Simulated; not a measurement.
# GaP4: what a guessed cell relaxes into

Where does this trial cell of GaP4 go when cell and atoms are let free?

Method: DFT PBE, scalar-relativistic, plane waves, PAW.

### Step 1. The system as given

The structure is tetragonal, space group I4/m (No. 87). The conventional cell has a = 6.765 Å, b = 6.765 Å, c = 4.200 Å, α = 90.00°, β = 90.00°, γ = 90.00°. Around Ga (site symmetry 4/m) lie 12 P at 3.00 to 3.03 Å. Around P (site symmetry m) lie 9 P at 2.99 to 3.03 Å and 3 Ga at 3.00 to 3.03 Å.

As a file:

```
Ga P
1.0
    -3.38241    3.38241    2.10022
     3.38241   -3.38241    2.10022
     3.38241    3.38241   -2.10022
Ga P
1 4
Cartesian
  0.0000 0.0000 0.0000
  1.3443 2.7106 0.0000
  2.0381 0.6718 2.1002
  -0.6718 2.0381 2.1002
  4.0542 1.3443 0.0000
```

The cell is invented: species swapped into a database cell of Ni4Mo (I4/m, No. 87), with P on the Ni sites and Ga on the Mo sites. Its size is a rough estimate.

### Step 2. The guess as it stands, on a coarse mesh

input.yaml reads:

```yaml
crystal:
  lattice:
    - [-3.38241222, 3.38241222, 2.10022366]
    - [3.38241222, -3.38241222, 2.10022366]
    - [3.38241222, 3.38241222, -2.10022366]
  atoms:
    - { symbol: Ga, position: [0.0, 0.0, 0.0] }
    - { symbol: P, position: [0.40068801, 0.19872569, 0.59941369] }
    - { symbol: P, position: [0.59931199, 0.80127431, 0.40058631] }
    - { symbol: P, position: [0.80127431, 0.40068801, 0.20196232] }
    - { symbol: P, position: [0.19872569, 0.59931199, 0.79803768] }
basis:
  ecutwfc: 420
kpoints:
  mp_grid: { grid: [6, 6, 6] }
hamiltonian:
  xc: pbe
scf:
  occupations: { method: gaussian, width: 0.1 }
  lower_state_search: "off"
output:
  forces: true
  stress: true
  eigenvalues: true
```

Command:

```
$ dft run input.yaml --threads 1 --pin off --max-ram 2560MiB --backend cpu --events-out ev --progress --plain --runs-dir out
```

The program printed (excerpt; [...] marks lines left out):

```text
[...]
SCF converged after 7 iterations
Free energy (F): -6801.596944 eV
[...]
E sigma→0 (E₀):  -6801.588355 eV
Entropy (-TS):   -0.017179 eV (-3.436 meV/atom)
Fermi energy:    7.681692 eV
[...]
--- Forces (eV/Å), atoms counted from 1 ---
  atom   1  Ga    -0.00000000    -0.00000000     0.00000000
  atom   2  P     -0.25867508     0.02973443     0.00000000
  atom   3  P      0.25867508    -0.02973443     0.00000000
  atom   4  P      0.02973443     0.25867508    -0.00000000
  atom   5  P     -0.02973443    -0.25867508    -0.00000000
[...]
--- Stress (GPa, compression-positive) ---
      -11.214207      -0.000000       0.000000
        0.000000     -11.214207      -0.000000
        0.000000      -0.000000     -12.018438
  P = ⅓ Tr σ = -11.4823 GPa (-114.823 kbar)
--- Band table (eV; the first three rows and the last of 36) ---
  k-point 0: bands = ["-6.9800", "-6.9737", "-6.9693", "-6.9693", "-6.9645", "-5.7667", "-0.9817", "-0.9817", "-0.9574", "2.0432", "4.2823", "4.8835", "4.8835", "5.4583", "5.6644", "5.6644", "6.3449", "7.5424", "7.6302", "7.6462", "8.6593", "8.6593"]
[...]
```

Wall time 7.7 s (1 thread of Intel Xeon at 2.50GHz (Skylake/Cascade Lake), shared host); peak memory 0.4 GiB.

From the probe: pressure -11.5 GPa, largest force 0.26 eV/Å, gap on this mesh none (metal). A cheap, loose relaxation comes first.

### Step 3. A loose first relaxation

Edit input.yaml of step 2 so:

```diff
@@ -24 +24,6 @@
   eigenvalues: true
+relax:
+  adjacent_minimum: "off"
+  f_tol: 0.04
+  max_steps: 70
+  cell: { stress_tol: 0.4 }
```

Command:

```
$ dft run input.yaml --threads 1 --pin off --max-ram 2560MiB --backend cpu --events-out ev --progress --plain --runs-dir out
```

The program printed:

```text
Warning: RAYON_NUM_THREADS=1 ignored (pool sized by the plan → 1); use --threads N
Engine: dft, x86_64-unknown-linux-gnu
Pseudopotentials: kind: paw
Pseudopotential: Ga, paw, valence charge 13, recommended cutoff 420 eV (normal), Ga.paw
Pseudopotential: P, paw, valence charge 5, recommended cutoff 420 eV (normal), P.paw
Functional definition: PBE
  parameter kappa = 0.804
  parameter beta = 0.06672455060314922
  exchange = pbe_x(kappa = kappa, mu = beta*pi^2/3)
  correlation = pbe_c(beta = beta)
Crystal: 5 atoms, lattice volume = 96.112 Å³
Basis set: ecut = 420 eV, 1887 PW (Γ), exchange–correlation on 72×72×72 points (8 copies of the dense FFT grid, shifted against one another)
Bands: 22, of which v1, the nominal top of the filled ones, is band 17 counted from 1 (16 counted from 0)
Symmetry: 8 space group operations
Space group: I4/m (ITA 87), of the structure as read, at distance tolerance 4.6e-5 Å
k-points: 36 of 216
Non-local potential: Ga, projectors of the file, l = 0: 2, l = 1: 2, l = 2: 3, l = 3: 1
Non-local potential: P, projectors of the file, l = 0: 2, l = 1: 2, l = 2: 2
PAW form: soft (Blöchl's): semilocal exchange-correlation on the pseudo side does not see the compensation charge
PAW one-centre angular grid: Ga, 590 points (default); XC on 64 Gauss nodes
PAW one-centre angular grid: P, 110 points (default); XC on 64 Gauss nodes
Initial density: superposition of atomic densities (neutral atoms: chi_scale 0, normalization atom), corrected by the library's trained network
Initial wavefunctions: pseudopotential atomic-orbital guess
Functional: x = pbe(κ = 0.804, μ = 0.2195149727645171), c = pbe(β = 0.06672455060314922)
SCF iter   1: F=—  HF=-6801.598701 eV  |F-HF|=—  |Δ(HF+E_count)|=         —  Δρ=1.57e-3  dr2=2.39e-3  ethr=1.77e-3  ⟨swp⟩=8.9  Hψ=4701  notcnv=0
preconditioner: auto → Kerker (q_TF=auto, 2.283 Å⁻¹)  [metal: Δε(μ)=0.007 eV  Ē_g=9.749 eV  σ=0.100 eV  W_gap=0.04  n_scr=16 (ndim 8)  ℏωp=21.8 eV  f_vac=0.000  D(μ)=3.39/eV (n_scr^D=16)]
SCF iter   2: F=—  HF=-6801.596812 eV  |F-HF|=—  |Δ(HF+E_count)|=   1.89e-3  Δρ=9.08e-4  dr2=7.47e-4  ethr=7.24e-6  ⟨swp⟩=2.9  Hψ=1777  notcnv=0  defer=1
SCF iter   3: F=—  HF=-6801.597020 eV  |F-HF|=—  |Δ(HF+E_count)|=   2.08e-4  Δρ=3.91e-4  dr2=1.68e-4  ethr=2.26e-6  ⟨swp⟩=2.7  Hψ=1377  notcnv=0  defer=1
SCF iter   4: F=—  HF=-6801.596947 eV  |F-HF|=—  |Δ(HF+E_count)|=   7.34e-5  Δρ=1.01e-4  dr2=1.31e-5  ethr=5.10e-7  ⟨swp⟩=2.0  Hψ=1334  notcnv=0  defer=1
SCF iter   5: F=—  HF=-6801.596944 eV  |F-HF|=—  |Δ(HF+E_count)|=   2.44e-6  Δρ=2.70e-5  dr2=7.69e-7  ethr=3.96e-8  ⟨swp⟩=2.0  Hψ=1290  notcnv=0  defer=1
SCF iter   6: F=—  HF=-6801.596944 eV  |F-HF|=—  |Δ(HF+E_count)|=   1.75e-7  Δρ=9.95e-6  dr2=1.18e-7  ethr=2.33e-9  ⟨swp⟩=2.7  Hψ=1435  notcnv=0  defer=1
SCF iter   7: F=-6801.596944 eV  HF=-6801.596944 eV  |F-HF|=5.44e-9  |Δ(HF+E_count)|=   1.06e-8  Δρ=1.88e-6  dr2=7.37e-9  ethr=3.03e-10  ⟨swp⟩=7.9  Hψ=3428  notcnv=0
SCF 1 converged in 7 iterations: F = -6801.596944 eV  dr2 = 7.37e-9
relax step   1: F+E_penalty+E_count = -6801.59694433 eV  Δ(F+E_penalty+E_count) = +0.000e0 eV  max|allowed force component| = 2.587e-1 eV/Å  Δτ_max = 0.0000 Å  P = -11.482 GPa  Ω = 96.112 Å³  (7 SCF iters, dr2 threshold 1.00e-7 eV, accepted)
Crystal: 5 atoms, lattice volume = 83.354 Å³
Basis set: ecut = 420 eV, 1671 PW (Γ), exchange–correlation on 72×72×72 points (8 copies of the dense FFT grid, shifted against one another)
Initial density: handed on by an earlier stage of this run
Initial wavefunctions: those handed on with the density
iter 1 solved again at ethr=1.42e-5 eV; its pass at ethr=3.10e-3 eV (dr2=4.70e-3 eV) is discarded
SCF iter   1: F=—  HF=-6802.349912 eV  |F-HF|=—  |Δ(HF+E_count)|=         —  Δρ=2.91e-3  dr2=4.57e-3  ethr=1.42e-5  ⟨swp⟩=2.0  Hψ=5377  notcnv=0
preconditioner: auto → Kerker (q_TF=auto, 2.338 Å⁻¹)  [metal: Δε(μ)=0.060 eV  Ē_g=10.374 eV  σ=0.100 eV  W_gap=0.32  n_scr=16 (ndim 8)  ℏωp=23.4 eV  f_vac=0.000  D(μ)=2.49/eV (n_scr^D=16)]
SCF iter   2: F=—  HF=-6802.349256 eV  |F-HF|=—  |Δ(HF+E_count)|=   6.56e-4  Δρ=1.66e-3  dr2=1.63e-3  ethr=1.38e-5  ⟨swp⟩=1.0  Hψ=793  notcnv=0
SCF iter   3: F=—  HF=-6802.349105 eV  |F-HF|=—  |Δ(HF+E_count)|=   1.51e-4  Δρ=2.49e-4  dr2=5.49e-5  ethr=4.94e-6  ⟨swp⟩=2.5  Hψ=1313  notcnv=0
SCF iter   4: F=—  HF=-6802.349082 eV  |F-HF|=—  |Δ(HF+E_count)|=   2.36e-5  Δρ=1.61e-4  dr2=1.84e-5  ethr=1.66e-7  ⟨swp⟩=2.0  Hψ=1355  notcnv=0
SCF iter   5: F=—  HF=-6802.349081 eV  |F-HF|=—  |Δ(HF+E_count)|=   1.21e-6  Δρ=4.12e-5  dr2=1.55e-6  ethr=5.58e-8  ⟨swp⟩=2.9  Hψ=1315  notcnv=0
SCF iter   6: F=-6802.349081 eV  HF=-6802.349081 eV  |F-HF|=2.82e-8  |Δ(HF+E_count)|=   1.88e-7  Δρ=1.07e-5  dr2=1.20e-7  ethr=1.52e-9  ⟨swp⟩=5.8  Hψ=3420  notcnv=0
SCF 2 converged in 6 iterations: F = -6802.349081 eV  dr2 = 1.20e-7
relax step   2: F+E_penalty+E_count = -6802.34908085 eV  Δ(F+E_penalty+E_count) = -7.521e-1 eV  max|allowed force component| = 4.628e-1 eV/Å  Δτ_max = 0.0306 Å  P = -5.219 GPa  Ω = 83.354 Å³  energy of the carried Pulay correction = +2.116e-3 eV  (6 SCF iters, dr2 threshold 5.00e-7 eV, accepted)
Crystal: 5 atoms, lattice volume = 75.133 Å³
Basis set: ecut = 420 eV, 1463 PW (Γ), exchange–correlation on 72×72×72 points (8 copies of the dense FFT grid, shifted against one another)
iter 1 solved again at ethr=1.11e-4 eV; its pass at ethr=3.10e-3 eV (dr2=3.65e-2 eV) is discarded
SCF iter   1: F=—  HF=-6802.761390 eV  |F-HF|=—  |Δ(HF+E_count)|=         —  Δρ=6.81e-3  dr2=3.71e-2  ethr=1.11e-4  ⟨swp⟩=1.2  Hψ=5440  notcnv=0
preconditioner: auto → Kerker (q_TF=auto, 2.379 Å⁻¹)  [metal: Δε(μ)=0.010 eV  Ē_g=11.049 eV  σ=0.100 eV  W_gap=0.06  n_scr=16 (ndim 8)  ℏωp=24.6 eV  f_vac=0.000  D(μ)=2.93/eV (n_scr^D=16)]
SCF iter   2: F=—  HF=-6802.757221 eV  |F-HF|=—  |Δ(HF+E_count)|=   4.17e-3  Δρ=4.26e-3  dr2=1.47e-2  ethr=1.11e-4  ⟨swp⟩=1.0  Hψ=792  notcnv=0
SCF iter   3: F=—  HF=-6802.755237 eV  |F-HF|=—  |Δ(HF+E_count)|=   1.98e-3  Δρ=4.23e-4  dr2=1.12e-4  ethr=4.45e-5  ⟨swp⟩=2.2  Hψ=1060  notcnv=0
SCF iter   4: F=—  HF=-6802.755205 eV  |F-HF|=—  |Δ(HF+E_count)|=   3.16e-5  Δρ=3.30e-4  dr2=4.54e-5  ethr=3.39e-7  ⟨swp⟩=2.1  Hψ=1415  notcnv=0
SCF iter   5: F=—  HF=-6802.755182 eV  |F-HF|=—  |Δ(HF+E_count)|=   2.37e-5  Δρ=1.37e-4  dr2=8.36e-6  ethr=1.38e-7  ⟨swp⟩=2.0  Hψ=985  notcnv=0
SCF iter   6: F=—  HF=-6802.755177 eV  |F-HF|=—  |Δ(HF+E_count)|=   5.10e-6  Δρ=2.82e-5  dr2=3.92e-7  ethr=1.52e-9  ⟨swp⟩=4.5  Hψ=4303  notcnv=0
SCF iter   7: F=-6802.755176 eV  HF=-6802.755176 eV  |F-HF|=3.08e-9  |Δ(HF+E_count)|=   3.31e-7  Δρ=4.31e-6  dr2=8.57e-9  ethr=1.19e-9  ⟨swp⟩=5.8  Hψ=3464  notcnv=0
SCF 3 converged in 7 iterations: F = -6802.755176 eV  dr2 = 8.57e-9
relax step   3: F+E_penalty+E_count = -6802.75517638 eV  Δ(F+E_penalty+E_count) = -4.061e-1 eV  max|allowed force component| = 5.777e-1 eV/Å  Δτ_max = 0.1322 Å  P = +4.448 GPa  Ω = 75.133 Å³  energy of the carried Pulay correction = +3.647e-3 eV  (7 SCF iters, dr2 threshold 5.00e-7 eV, accepted)
[... from here on, the SCF cycles and remarks between the steps are left out ...]
relax step   4: F+E_penalty+E_count = -6802.36631822 eV  Δ(F+E_penalty+E_count) = +3.889e-1 eV  max|allowed force component| = 1.953e0 eV/Å  Δτ_max = 0.1943 Å  P = +20.493 GPa  Ω = 73.433 Å³  energy of the carried Pulay correction = +3.982e-3 eV  (7 SCF iters, dr2 threshold 5.00e-7 eV, rejected (line search))
relax step   5: F+E_penalty+E_count = -6802.99386454 eV  Δ(F+E_penalty+E_count) = -2.387e-1 eV  max|allowed force component| = 4.326e-1 eV/Å  Δτ_max = 0.0697 Å  P = +2.446 GPa  Ω = 78.766 Å³  energy of the carried Pulay correction = +2.953e-3 eV  (8 SCF iters, accepted)
relax step   6: F+E_penalty+E_count = -6803.16758481 eV  Δ(F+E_penalty+E_count) = -1.737e-1 eV  max|allowed force component| = 2.243e-2 eV/Å  Δτ_max = 0.0980 Å  P = +3.852 GPa  Ω = 83.392 Å³  energy of the carried Pulay correction = +2.109e-3 eV  (7 SCF iters, dr2 threshold 5.00e-7 eV, accepted)
relax step   7: F+E_penalty+E_count = -6803.41189995 eV  Δ(F+E_penalty+E_count) = -2.443e-1 eV  max|allowed force component| = 2.638e-1 eV/Å  Δτ_max = 0.1050 Å  P = +4.751 GPa  Ω = 91.721 Å³  energy of the carried Pulay correction = +6.957e-4 eV  (6 SCF iters, dr2 threshold 5.00e-7 eV, accepted)
relax step   8: F+E_penalty+E_count = -6803.35999706 eV  Δ(F+E_penalty+E_count) = +5.190e-2 eV  max|allowed force component| = 1.367e0 eV/Å  Δτ_max = 0.0598 Å  P = +3.008 GPa  Ω = 100.604 Å³  energy of the carried Pulay correction = -6.795e-4 eV  (7 SCF iters, dr2 threshold 5.00e-7 eV, rejected (line search))
relax step   9: F+E_penalty+E_count = -6803.49449737 eV  Δ(F+E_penalty+E_count) = -8.260e-2 eV  max|allowed force component| = 3.582e-1 eV/Å  Δτ_max = 0.0134 Å  P = +0.403 GPa  Ω = 95.994 Å³  energy of the carried Pulay correction = +1.825e-5 eV  (8 SCF iters, accepted)
relax step  10: F+E_penalty+E_count = -6803.52509102 eV  Δ(F+E_penalty+E_count) = -3.059e-2 eV  max|allowed force component| = 7.654e-2 eV/Å  Δτ_max = 0.0296 Å  P = +0.220 GPa  Ω = 98.942 Å³  energy of the carried Pulay correction = -4.318e-4 eV  (6 SCF iters, dr2 threshold 5.00e-7 eV, accepted)
relax step  11: F+E_penalty+E_count = -6803.54069420 eV  Δ(F+E_penalty+E_count) = -1.560e-2 eV  max|allowed force component| = 5.371e-2 eV/Å  Δτ_max = 0.0452 Å  P = -0.087 GPa  Ω = 101.475 Å³  energy of the carried Pulay correction = -8.078e-4 eV  (6 SCF iters, dr2 threshold 3.66e-7 eV, accepted)
relax step  12: F+E_penalty+E_count = -6803.54784409 eV  Δ(F+E_penalty+E_count) = -7.150e-3 eV  max|allowed force component| = 9.503e-2 eV/Å  Δτ_max = 0.0564 Å  P = -0.375 GPa  Ω = 102.640 Å³  energy of the carried Pulay correction = -9.774e-4 eV  (7 SCF iters, dr2 threshold 1.80e-7 eV, accepted)
relax step  13: F+E_penalty+E_count = -6803.55013158 eV  Δ(F+E_penalty+E_count) = -2.287e-3 eV  max|allowed force component| = 5.527e-3 eV/Å  Δτ_max = 0.0213 Å  P = -0.013 GPa  Ω = 102.050 Å³  energy of the carried Pulay correction = -8.917e-4 eV  (6 SCF iters, dr2 threshold 5.00e-7 eV, accepted)
Basis set: ecut = 420 eV, 1979 PW (Γ), exchange–correlation on 80×80×80 points (8 copies of the dense FFT grid, shifted against one another)
Initial wavefunctions: pseudopotential atomic-orbital guess (no wavefunctions were taken with the density)
iter 1 solved again at ethr=8.66e-7 eV; its pass at ethr=3.10e-3 eV (dr2=2.86e-4 eV) is discarded
SCF iter   1: F=—  HF=-6803.550252 eV  |F-HF|=—  |Δ(HF+E_count)|=         —  Δρ=4.42e-4  dr2=5.03e-6  ethr=8.66e-7  ⟨swp⟩=3.9  Hψ=6731  notcnv=0
preconditioner: auto → Kerker (q_TF=auto, 2.260 Å⁻¹)  [metal: Δε(μ)=0.040 eV  Ē_g=10.793 eV  σ=0.100 eV  W_gap=0.22  n_scr=16 (ndim 8)  ℏωp=21.1 eV  f_vac=0.000  D(μ)=1.27/eV (n_scr^D=4)]
SCF iter   2: F=—  HF=-6803.551636 eV  |F-HF|=—  |Δ(HF+E_count)|=   1.38e-3  Δρ=2.25e-4  dr2=1.51e-6  ethr=1.52e-8  ⟨swp⟩=2.1  Hψ=1379  notcnv=0
SCF iter   3: F=—  HF=-6803.552104 eV  |F-HF|=—  |Δ(HF+E_count)|=   4.68e-4  Δρ=2.71e-5  dr2=4.28e-8  ethr=4.59e-9  ⟨swp⟩=2.0  Hψ=1375  notcnv=0
SCF iter   4: F=—  HF=-6803.552110 eV  |F-HF|=—  |Δ(HF+E_count)|=   6.13e-6  Δρ=3.66e-6  dr2=9.88e-9  ethr=1.30e-10  ⟨swp⟩=2.1  Hψ=1454  notcnv=0
SCF iter   5: F=-6803.552110 eV  HF=-6803.552110 eV  |F-HF|=1.53e-9  |Δ(HF+E_count)|=   7.07e-8  Δρ=9.75e-7  dr2=1.94e-9  ethr=9.70e-12  ⟨swp⟩=7.3  Hψ=3795  notcnv=0
SCF 14 converged in 5 iterations: F = -6803.552110 eV  dr2 = 1.94e-9
relax step  14: F+E_penalty+E_count = -6803.55210972 eV  Δ(F+E_penalty+E_count) = -1.978e-3 eV  max|allowed force component| = 5.942e-3 eV/Å  Δτ_max = 0.0000 Å  P = +0.023 GPa  Ω = 102.050 Å³  stress off target by 6.37e-2 GPa  SCF on the basis re-selected at this cell (its energy is not comparable with the rows above)  (5 SCF iters)
basis re-selected at this cell: Δ(F+E_penalty+E_count) = -1.978e-3 eV, ΔP = +0.036 GPa vs the last step (what re-selecting the basis moved, of the pressure what is left beyond the Pulay correction that the steps carried, after the strain that the cell walked since its last selection, with what the two solves' SCF thresholds leave and, on support functions, any second-order correction that the steps lacked; it is no measure of the basis error at this ecutwfc). The dense FFT grid was sized anew with the basis: this SCF ran on 40×40×40 points, the steps before it on 36×36×36, so part of this shift can come from that change (see relax.cell in the input reference). This SCF's stress stands 6.37e-2 GPa from its target on what of the cell is left free (relax.cell.stress_tol is 4.00e-1 GPa) and its largest allowed force component is 5.94e-3 eV/Å (relax.f_tol is 4.00e-2 eV/Å): within both
SCF converged after 5 iterations
Free energy (F): -6803.552110 eV
Harris-Foulkes:  -6803.552110 eV  (|F-HF|=1.53e-9)
Internal energy: -6803.545765 eV  (E = F + TS)
E sigma→0 (E₀):  -6803.548937 eV
Entropy (-TS):   -0.006345 eV (-1.269 meV/atom)
Fermi energy:    7.105327 eV
--- Per-component energies (eV) ---
  E_band       = -50.797860
  E_kinetic    = 389.694776
  E_local      = -2450.550180  (includes V_loc(G=0)·N_el)
  E_nonlocal   = 555.441593
  E_hartree    = 1091.119103
  E_xc         = -312.628128
  E_vxc        = -297.414293  (∫ρ·V_xc dr)
  E_paw        = -4259.449704  (= ΣΔE_a)
  E_vpaw       = -430.206612  (= ΣTr[D̂ρ^β])
  E_aug_tail   = -0.000105  (compensation charges beyond the density's cutoff)
  E_ewald      = -1817.173121
  E_smearing   = -0.006345  (= −TS)
  E_closure    = 0.000000  (closes the sum)
  Σ components = -6803.552110   (vs F -6803.552110, Δ=0.00e0)
--- Forces (eV/Å), atoms counted from 1 ---
  atom   1  Ga     0.00000000     0.00000000     0.00000000
  atom   2  P     -0.00594229    -0.00197697     0.00000000
  atom   3  P      0.00594229     0.00197697     0.00000000
  atom   4  P     -0.00197697     0.00594229     0.00000000
  atom   5  P      0.00197697    -0.00594229     0.00000000
  max |Σ_I F_I| component: 0.00e0 eV/Å
--- Stress (GPa, compression-positive) ---
        0.063674      -0.000000       0.000000
        0.000000       0.063674      -0.000000
        0.000000      -0.000000      -0.057010
  P = ⅓ Tr σ = 0.0234 GPa (0.234 kbar)
--- Band table (eV; the first three rows and the last of 36) ---
  k-point 0: bands = ["-8.5221", "-7.6199", "-7.6191", "-7.6115", "-7.6115", "-7.6072", "-1.7988", "-1.7988", "-1.3552", "0.1779", "0.6069", "2.6557", "5.0925", "5.0925", "5.2093", "5.2761", "5.8222", "5.8222", "8.8754", "8.8754", "9.4342", "9.7592"]
  k-point 1: bands = ["-8.4825", "-7.6217", "-7.6196", "-7.6115", "-7.6112", "-7.6072", "-2.3154", "-1.7586", "-1.3160", "0.5736", "0.6884", "2.9414", "4.4668", "4.5878", "5.3441", "5.6976", "5.7420", "6.0229", "8.9145", "9.5515", "10.0633", "10.1326"]
  k-point 2: bands = ["-8.3984", "-7.6262", "-7.6207", "-7.6117", "-7.6107", "-7.6069", "-2.9697", "-1.6738", "-1.3179", "0.5102", "1.4492", "3.1728", "3.9523", "4.2879", "5.3536", "5.5989", "6.0652", "6.4876", "9.3240", "10.6102", "10.7574", "10.8181"]
  k-point 35: bands = ["-8.2600", "-7.6288", "-7.6106", "-7.6106", "-7.6055", "-7.5560", "-2.8852", "-2.8852", "-1.2770", "0.3236", "0.5248", "4.4407", "5.0591", "5.9788", "5.9788", "6.6953", "6.6953", "7.3655", "8.5617", "8.5617", "9.8934", "10.2692"]
--- Relaxed structure (13 steps of the walk, 11 accepted, 1 SCFs on fresh bases) ---
  F+E_penalty+E_count = -6803.55210972 eV   max|allowed force component| = 5.942e-3 eV/Å   (the final SCF, on the basis selected at the relaxed cell)
  cell:  # Å, volume = 102.0503 Å³
    - [-3.524724209756961, 3.524724209756961, 2.0535431277844145]
    - [3.524724209756961, -3.524724209756961, 2.0535431277844145]
    - [3.524724209756961, 3.524724209756961, -2.0535431277844145]
  atoms:
    - { symbol: Ga, position: [2.5643288918475858e-20, -5.128657783695005e-19, -4.87222489451025e-19] }
    - { symbol: P, position: [0.408748364221725, 0.12465062110436577, 0.5333989853260906] }
    - { symbol: P, position: [0.5912516357782749, 0.8753493788956341, 0.46660101467390924] }
    - { symbol: P, position: [0.8753493788956341, 0.4087483642217249, 0.2840977431173592] }
    - { symbol: P, position: [0.12465062110436573, 0.5912516357782749, 0.7159022568826405] }
```

Run time: 2.2 min. Hardware: 1 thread of Intel Xeon at 2.50GHz (Skylake/Cascade Lake), shared host; peak memory 0.44 GiB.

Relaxation path:

| step | E - E(step 1) (eV/cell) | largest force component (eV/Å) | pressure (GPa) | volume (Å³) |
| --- | --- | --- | --- | --- |
| 1 | 0.0000 | 0.2587 | -11.48 | 96.11 |
| 2 | -0.7521 | 0.4628 | -5.22 | 83.35 |
| 3 | -1.1582 | 0.5777 | 4.45 | 75.13 |
| 4 | -0.7694 | 1.9526 | 20.49 | 73.43 |
| 5 | -1.3969 | 0.4326 | 2.45 | 78.77 |
| 6 | -1.5706 | 0.0224 | 3.85 | 83.39 |
| 7 | -1.8150 | 0.2638 | 4.75 | 91.72 |
| 8 | -1.7631 | 1.3665 | 3.01 | 100.60 |
| 9 | -1.8976 | 0.3582 | 0.40 | 95.99 |
| 10 | -1.9281 | 0.0765 | 0.22 | 98.94 |
| 11 | -1.9438 | 0.0537 | -0.09 | 101.48 |
| 12 | -1.9509 | 0.0950 | -0.37 | 102.64 |
| 13 | -1.9532 | 0.0055 | -0.01 | 102.05 |
| 14 | -1.9552 | 0.0059 | 0.02 | 102.05 |

Step 1 is the start. Step 14 repeats the geometry before it on a plane-wave basis chosen anew for that cell, so its energy need not be comparable with the rows above. Steps 4, 8 were tried and not accepted.

Lengths and angles in the start's conventional setting:

|  | before | after | change |
| --- | --- | --- | --- |
| a (Å) | 6.765 | 7.049 | +4.2 % |
| b (Å) | 6.765 | 7.049 | +4.2 % |
| c (Å) | 4.200 | 4.107 | -2.2 % |
| volume (Å³/atom) | 19.22 | 20.41 | +6.2 % |
| shortest distance (Å) | 2.988 | 2.178 | -27.1 % |
| space group (0.01 Å) | I4/m | I4/m | same |

Forces and stress were held to the start's 8 operations: a distortion of lower symmetry was not tested.

(Continued in part 2 of 3.)
